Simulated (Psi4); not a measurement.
# A workflow on CH4ClGa (SMILES [CH3][GaH][Cl])

Aim: a geometry optimisation (singlet CH4ClGa, MP2/def2-SVPD), then the energy (doublet CH4ClGa+, UMP2/def2-SVPD), then a structure relaxation (doublet CH4ClGa+, UMP2/def2-SVPD), then the energy (doublet CH4ClGa−, UMP2/def2-SVPD), then a structure relaxation (doublet CH4ClGa−, UMP2/def2-SVPD) of CH4ClGa. 

The calculation is run with Psi4 1.11.

### Step 1. The system as given

CH4ClGa has 7 atoms, charge 0, and is taken as a singlet. As SMILES, `[CH3][GaH][Cl]`. Geometry: relaxed at PBE0-D4/def2-TZVP. The run starts from this shape.

Bond lengths: C1–Ga2 1.952 Å, Ga2–Cl3 2.160 Å, C1–H4 1.093 Å, C1–H5 1.089 Å, C1–H6 1.093 Å, Ga2–H7 1.560 Å. Angles: C1–Ga2–Cl3 116.2°, C1–Ga2–H7 130.1°, Cl3–Ga2–H7 113.7°, Ga2–C1–H4 110.2°, Ga2–C1–H5 110.9°, Ga2–C1–H6 109.9°, H4–C1–H5 109.3°, H4–C1–H6 107.4°, H5–C1–H6 109.1°.

### Step 2. A geometry optimisation at MP2/def2-SVPD (density fitting, density fitting for correlation) (run 1)

calc.py reads:

```python
import psi4

psi4.set_memory('1600 MB')
psi4.set_num_threads(1)
psi4.core.set_output_file('run.log', False)

geom = psi4.geometry("""
0 1
C     -0.730500     0.588300    -0.200700
Ga     0.846300    -0.538100     0.035700
Cl     0.865000    -1.794800     1.792800
H     -0.435900     1.637200    -0.283800
H     -1.418300     0.473600     0.636300
H     -1.245900     0.318700    -1.126000
H      2.119300    -0.684800    -0.854300
symmetry c1
""")

psi4.set_options(dict(basis='def2-SVPD', num_frozen_docc=15))

e_tot = psi4.optimize("mp2")
print(f'total energy {e_tot:.8f} hartree = {e_tot * 27.211386:.5f} eV')
geom.save_xyz_file('final.xyz', False)
```

Command:

```bash
python calc.py
```

run.log:

```text
[...]
  Running in c1 symmetry.
[...]
  Nuclear repulsion =  245.643998609539153
[...]
  Multiplicity = 1
[...]
  Nalpha       = 29
  Nbeta        = 29
[...]
    Number of basis functions: 117
[...]
   @DF-RHF iter   1: -2421.14402227402979   -3.05297e+00   1.98118e-02 DIIS/ADIIS
[...]
   @DF-RHF iter  10: -2422.59201169110656   -2.27374e-12   6.39404e-11 DIIS
[...]
    Orbital Energies [Eh]
    ---------------------
    Doubly Occupied:
       1A   -378.816482     2A   -104.772052     3A    -48.183908
       4A    -42.526319     5A    -42.523434     6A    -42.521909
       7A    -11.233228     8A    -10.532740     9A     -8.007028
      10A     -8.005335    11A     -8.005021    12A     -6.423240
      13A     -4.522014    14A     -4.516955    15A     -4.513491
      16A     -1.235694    17A     -1.231388    18A     -1.226325
      19A     -1.226273    20A     -1.224958    21A     -1.049102
      22A     -0.929148    23A     -0.591067    24A     -0.566567
      25A     -0.561769    26A     -0.470134    27A     -0.459567
      28A     -0.448069    29A     -0.413549
[...]
  @DF-RHF Final Energy: -2422.59201169110656
   => Energetics <=
    Nuclear Repulsion Energy =            243.8077939649409984
    One-Electron Energy =               -3859.3260800661259964
    Two-Electron Energy =                1192.9262744100783493
    Total Energy =                      -2422.5920116911065634
[...]
 Multipole Moments:
 ------------------------------------------------------------------------------------
     Multipole            Electronic (a.u.)      Nuclear  (a.u.)        Total (a.u.)
 ------------------------------------------------------------------------------------
 L = 1.  Multiply by 2.5417464519 to convert [e a0] to [Debye]
 Dipole X            :          4.6233001           -4.8505353           -0.2272352
 Dipole Y            :         -3.2711745            4.0081760            0.7370015
 Dipole Z            :          0.6363537           -1.4881077           -0.8517540
 Magnitude           :                                                    1.1490396
[...]
  -Total Gradient:
     Atom            X                  Y                   Z
    ------   -----------------  -----------------  -----------------
       1        0.000088000026     0.000035417166     0.000078886806
       2       -0.000161818287    -0.000151850447    -0.000167033632
       3        0.000034342356     0.000025115592     0.000059636736
       4       -0.000037846143    -0.000020095992     0.000012675769
       5       -0.000003215723     0.000040109773    -0.000053692917
       6        0.000052405086    -0.000012334224     0.000031154539
       7        0.000028132714     0.000083638142     0.000038372672
[...]
    Final optimized geometry and variables:
    Molecular point group: c1
    Full point group: C1
    Geometry (in Angstrom), charge = 0, multiplicity = 1:
    C           -1.389026653267     1.351806030644    -0.712607647959
    GA           0.190575067844     0.224613756530    -0.481044563196
    CL           0.206011360248    -1.045598876038     1.298679584456
    H           -1.097710583455     2.409860318648    -0.798536535887
    H           -2.084627964796     1.242147074943     0.129271775381
    H           -1.914645301866     1.083482225142    -1.642152643743
    H            1.454330813429     0.086864016752    -1.365580862926
[...]
```

On the terminal:

```text
Some dependencies such as QCElemental have not yet finished migration to pydantic v2. If issues are encountered please downgrade pydantic or upgrade QCElemental as appropriate
	Energy has increased in a minimization.
	Energy ratio indicates iffy step.
	Intrafrag trust radius decreased to   0.25.
	Previous geometry is closer to target in internal coordinates, so using that one.

	Best geometry has RMS(Delta(q)) = 1.53e-06

Optimizer: Optimization complete!
total energy -2423.10864884 hartree = -65936.14476 eV
```

It took 21 s on 1 thread of Intel Xeon 6975P-C (Granite Rapids), shared host; peak memory 0.39 GiB.

The path in brief:

| step | energy from the first frame kept (eV) | largest force (eV/Å) |
| --- | --- | --- |
| 0 | 0.0000 | 0.4519 |
| 1 | -0.0093 | 0.1103 |
| 2 | -0.0097 | 0.0278 |
| 3 | -0.0097 | 0.0088 |
| 4 | -0.0097 | 0.0143 |

After the run. Bond lengths: C1–Ga2 1.954 Å, Ga2–Cl3 2.187 Å, C1–H4 1.101 Å, C1–H5 1.098 Å, C1–H6 1.101 Å, Ga2–H7 1.549 Å. Angles: C1–Ga2–Cl3 115.9°, C1–Ga2–H7 130.0°, Cl3–Ga2–H7 114.0°, Ga2–C1–H4 110.5°, Ga2–C1–H5 111.3°, Ga2–C1–H6 110.2°, H4–C1–H5 108.9°, H4–C1–H6 107.1°, H5–C1–H6 108.7°.

### Step 3. The doublet cation: the energy at UMP2/def2-SVPD (density fitting, density fitting for correlation) (run 2)

input.dat reads:

```
memory 1.6 GB

molecule {
  1 2
  C
  Ga 1 1.954309
  Cl 2 2.186572 1 115.92563
  H 1 1.100785 2 110.47081 3 123.67025
  H 1 1.097564 4 108.88274 2 122.54955
  H 1 1.101057 5 108.7032 4 -116.39699
  H 2 1.548696 1 130.02952 5 -177.21736
  symmetry c1
}

set {
  basis           def2-SVPD
  reference       uhf
  num_frozen_docc 15
}

result, w = energy("mp2", return_wfn=True)
```

Command:

```bash
psi4 input.dat output.dat -n 1
```

output.dat:

```text
[...]
  Running in c1 symmetry.
[...]
  Nuclear repulsion =  243.807795242452642
[...]
  Multiplicity = 2
[...]
  Nalpha       = 29
  Nbeta        = 28
[...]
    Number of basis functions: 117
[...]
   @DF-UHF iter   1: -2420.72010964559513   -2.67598e+00   1.99783e-02 DIIS/ADIIS
[...]
   @DF-UHF iter  25: -2422.22116223539297   -2.13731e-11   9.66600e-09 DIIS
[...]
   @S^2 Observed:                7.621280582E-01
[...]
    Orbital Energies [Eh]
    ---------------------
    Alpha Occupied:
       1A   -379.032889     2A   -105.148297     3A    -48.401204
       4A    -42.742881     5A    -42.741210     6A    -42.738756
       7A    -11.415711     8A    -10.907263     9A     -8.398770
      10A     -8.375924    11A     -8.374279    12A     -6.639825
      13A     -4.736676    14A     -4.735160    15A     -4.728757
      16A     -1.470521    17A     -1.448430    18A     -1.442522
      19A     -1.441211    20A     -1.440019    21A     -1.411678
      22A     -1.106545    23A     -0.863231    24A     -0.855807
      25A     -0.784494    26A     -0.742255    27A     -0.730699
      28A     -0.710787    29A     -0.624329
    Alpha Virtual:
[...]
  @DF-UHF Final Energy: -2422.22116223539297
   => Energetics <=
    Nuclear Repulsion Energy =            243.8077952424526416
    One-Electron Energy =               -3844.8209584774131145
    Two-Electron Energy =                1178.7920009995671080
    Total Energy =                      -2422.2211622353934217
  UHF NO Occupations:
  HONO-2 :   27  A 1.9979195
  HONO-1 :   28  A 1.9968105
[...]
 Multipole Moments:
 ------------------------------------------------------------------------------------
     Multipole            Electronic (a.u.)      Nuclear  (a.u.)        Total (a.u.)
 ------------------------------------------------------------------------------------
 L = 1.  Multiply by 2.5417464519 to convert [e a0] to [Debye]
 Dipole X            :          0.0013102            0.0026343            0.0039446
 Dipole Y            :         -1.3309464            0.8583721           -0.4725744
 Dipole Z            :          6.5288663           -6.4086511            0.1202152
 Magnitude           :                                                    0.4876410
[...]
```

Run time: 3.6 s. Hardware: 1 thread of Intel Xeon 6975P-C (Granite Rapids), shared host; peak memory 0.26 GiB.

### Step 4. The doublet cation: a geometry optimisation at UMP2/def2-SVPD (density fitting, density fitting for correlation) (run 3)

ch4clga.dat reads:

```
memory 1600 MB

molecule {
  1 2
  C     -1.38279197     1.12009359    -0.38379015
  Ga     1.60222130    -1.00999058     0.05380050
  Cl     1.63139300    -3.41034527     3.41699144
  H     -0.83228452     3.11952587    -0.54617242
  H     -2.69728925     0.91286811     1.20713059
  H     -2.37606793     0.61303471    -2.14037562
  H      3.99037403    -1.27030036    -1.61773217
  units au
  symmetry c1
}

set {
  reference uhf
  geom_maxiter 50
  num_frozen_docc 15
}

optimize('mp2/def2-SVPD')
```

Command:

```bash
psi4 -n 1 ch4clga.dat ch4clga.out
```

ch4clga.out:

```text
[...]
  Running in c1 symmetry.
[...]
  Nuclear repulsion =  243.807807045069410
[...]
  Multiplicity = 2
[...]
  Nalpha       = 29
  Nbeta        = 28
[...]
    Number of basis functions: 117
[...]
   @DF-UHF iter   1: -2420.72010991653997   -2.67599e+00   1.99783e-02 DIIS/ADIIS
[...]
	Warning: cc_lambda option is changed to TRUE
	For this residual convergence, default PCG convergence is:     1.00e-07
[...]
	DF-SCS-MP2 Total Energy (a.u.)     : -2422.68985738995252
	DF-SOS-MP2 Total Energy (a.u.)     : -2422.68167527739433
[...]
	Warning: cc_lambda option is changed to TRUE
	For this residual convergence, default PCG convergence is:     1.00e-07
[...]
	Warning: cc_lambda option is changed to TRUE
	For this residual convergence, default PCG convergence is:     1.00e-07
[...]
   @DF-UHF iter  21: -2422.24529571659195    2.72848e-12   8.02972e-11 DIIS
[...]
   @S^2 Observed:                7.576640294E-01
[...]
    Orbital Energies [Eh]
    ---------------------
    Alpha Occupied:
       1A   -379.042527     2A   -105.089957     3A    -48.410397
       4A    -42.751714     5A    -42.751190     6A    -42.746838
       7A    -11.425182     8A    -10.847455     9A     -8.340112
      10A     -8.315639    11A     -8.314719    12A     -6.647610
      13A     -4.743816    14A     -4.742532    15A     -4.735131
      16A     -1.457933    17A     -1.456315    18A     -1.447304
      19A     -1.446146    20A     -1.445104    21A     -1.364763
      22A     -1.117117    23A     -0.807588    24A     -0.800179
      25A     -0.749436    26A     -0.748530    27A     -0.724717
      28A     -0.706353    29A     -0.642988
    Alpha Virtual:
[...]
  @DF-UHF Final Energy: -2422.24529571659195
   => Energetics <=
    Nuclear Repulsion Energy =            224.4090804848420078
    One-Electron Energy =               -3806.7282832832061104
    Two-Electron Energy =                1160.0739070817721768
    Total Energy =                      -2422.2452957165919543
  UHF NO Occupations:
  HONO-2 :   27  A 1.9997550
  HONO-1 :   28  A 1.9965607
[...]
 Multipole Moments:
 ------------------------------------------------------------------------------------
     Multipole            Electronic (a.u.)      Nuclear  (a.u.)        Total (a.u.)
 ------------------------------------------------------------------------------------
 L = 1.  Multiply by 2.5417464519 to convert [e a0] to [Debye]
 Dipole X            :          5.2264615           -5.2702138           -0.0437523
 Dipole Y            :         -2.2672410            2.5856736            0.3184326
 Dipole Z            :         -0.2264411            0.0221055           -0.2043356
 Magnitude           :                                                    0.3808762
[...]
	DF-SCS-MP2 Total Energy (a.u.)     : -2422.70803585159820
	DF-SOS-MP2 Total Energy (a.u.)     : -2422.70063148490544
	DF-SCS(N)-MP2 Total Energy (a.u.)  : -2422.46932714632158
[...]
	DF-MP2 Total Energy (a.u.)         : -2422.72284458498370
[...]
    Final optimized geometry and variables:
    Molecular point group: c1
    Full point group: C1
    Geometry (in Bohr), charge = 1, multiplicity = 2:
    C           -2.565908429169     2.532440284875    -0.864218553104
    GA           0.679408413835     0.915413356874    -0.859856616033
    CL          -0.281215523683    -2.925413473252     2.103879568372
    H           -2.502976622345     4.233590789045    -2.054538632991
    H           -3.085227189993     3.072915285026     1.075350920839
    H           -4.001727179581     1.227255601717    -1.611777237255
    H            3.434170818935     0.211485234721    -1.312015762677
    Psi4 run time: 0:02:56.90
[...]
```

Standard output:

```text
Optimizer: Optimization complete!
```

It took 3 min on 1 thread of Intel Xeon 6975P-C (Granite Rapids), shared host; peak memory 0.76 GiB.

Steps, from the record of the run:

| step | energy from the first frame kept (eV) | largest force (eV/Å) |
| --- | --- | --- |
| 0 | 0.0000 | 1.7162 |
| 1 | -0.1209 | 1.5790 |
| 2 | -0.2902 | 0.9571 |
| 3 | -0.3508 | 0.7800 |
| 4 | -0.4290 | 0.1956 |
| 5 | -0.4324 | 0.0879 |
| 6 | -0.4340 | 0.0640 |
| 7 | -0.4355 | 0.0366 |
| 8 | -0.4357 | 0.0234 |
| 9 | -0.4358 | 0.0123 |
| 10 | -0.4361 | 0.0333 |
| 11 | -0.4373 | 0.1261 |
| 12 | -0.4393 | 0.2702 |
| 13 | -0.4444 | 0.1315 |
| 14 | -0.4480 | 0.1122 |
| 15 | -0.4505 | 0.0614 |
| 16 | -0.4504 | 0.1398 |
| 17 | -0.4521 | 0.0562 |
| 18 | -0.4523 | 0.0145 |
| 19 | -0.4523 | 0.0030 |

After the run. Bond lengths: C1–Ga2 1.919 Å, Ga2–Cl3 2.617 Å, C1–H4 1.099 Å, C1–H5 1.100 Å, C1–H6 1.100 Å, Ga2–H7 1.524 Å. Angles: C1–Ga2–Cl3 100.0°, C1–Ga2–H7 164.9°, Cl3–Ga2–H7 95.2°, Ga2–C1–H4 109.8°, Ga2–C1–H5 109.8°, Ga2–C1–H6 109.8°, H4–C1–H5 109.2°, H4–C1–H6 109.2°, H5–C1–H6 109.0°.

(Continued in part 2 of 2.)
